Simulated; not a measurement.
CH₅GeNO₂, SMILES [NH2][GeH]([OH])[CH]=O, energies of removing a hydrogen

With the DFT code, driven from Python.

The cells in order, each with its output:

In [1]:
```python
import dft as az
```

In [2]:
```python
BASIS_SET = "6-31G*"
FUNCTIONAL = "B3LYP"
VDW = "d3bj"


def energy_of(molecule, charge=0, unpaired=0):
    calc = (
        molecule.calculation()
        .basis(gaussian=BASIS_SET)  # atom-centred Gaussian functions
        .functional(FUNCTIONAL, dispersion=VDW)
    )
    if charge:
        calc = calc.charge(charge)
    if unpaired:
        calc = calc.spin("collinear", total=unpaired)
    return calc.run(threads=1, backend="cpu").report["free_energy_ev"]
```

In [3]:
```python
GEOMETRY = """
N    -1.26770   -0.67020    0.93360
Ge    0.02260   -0.56690   -0.37160
O     1.44390   -1.41830    0.21930
C     0.54520    1.27610   -0.75220
O    -0.38030    2.01750   -1.19290
H    -0.96030   -0.08250    1.74900
H    -2.09640   -0.07910    0.54690
H    -0.43630   -1.23260   -1.67380
H     1.72890   -0.91950    1.10310
H     1.48340    1.62430   -0.55850
"""
```

In [4]:
```python
def without(molecule, index):
    rest = az.Crystal.molecule()
    for i, site in enumerate(molecule.cartesian_sites):
        if i != index:
            rest = rest.atom(site.symbol, site.position_ang)
    return rest
```

In [5]:
```python
system = az.Crystal.molecule()
for line in GEOMETRY.strip().splitlines():
    symbol, *xyz = line.split()
    system = system.atom(symbol, [float(v) for v in xyz])
```

In [6]:
```python
whole = energy_of(system, 0)
hydrogen = energy_of(az.Crystal.molecule().atom("H", (0, 0, 0)), 0, 1)
print(f"E(molecule) = {whole:.5f} eV, E(H) = {hydrogen:.5f} eV")
for index in [6, 7, 8]:
    radical = energy_of(without(system, index), 0, 1)
    print(f"H{index}: homolysis {96.485332 * (radical + hydrogen - whole):.1f} kJ/mol")
```
```text
E(molecule) = -63213.64991 eV, E(H) = -13.61312 eV
H6: homolysis 457.0 kJ/mol
H7: homolysis 366.5 kJ/mol
H8: homolysis 451.7 kJ/mol
```

Caveats:
- Total energies depend on the basis set; only differences at equal settings carry meaning.
- The geometry is a force-field or estimated start, not a minimum of this method, and the basis set is short of its limit. All parts are taken at fixed geometry, without zero-point energy.
- b3lyp holds the VWN-RPA fit, as in Gaussian; the form of ORCA and Turbomole is b3lyp5.
- It ran for 38 s on 1 thread of Arm Neoverse V2 (shared host), peak memory 0.39 GiB.

(Lines on the test bed's own set-up are left out of the output.)
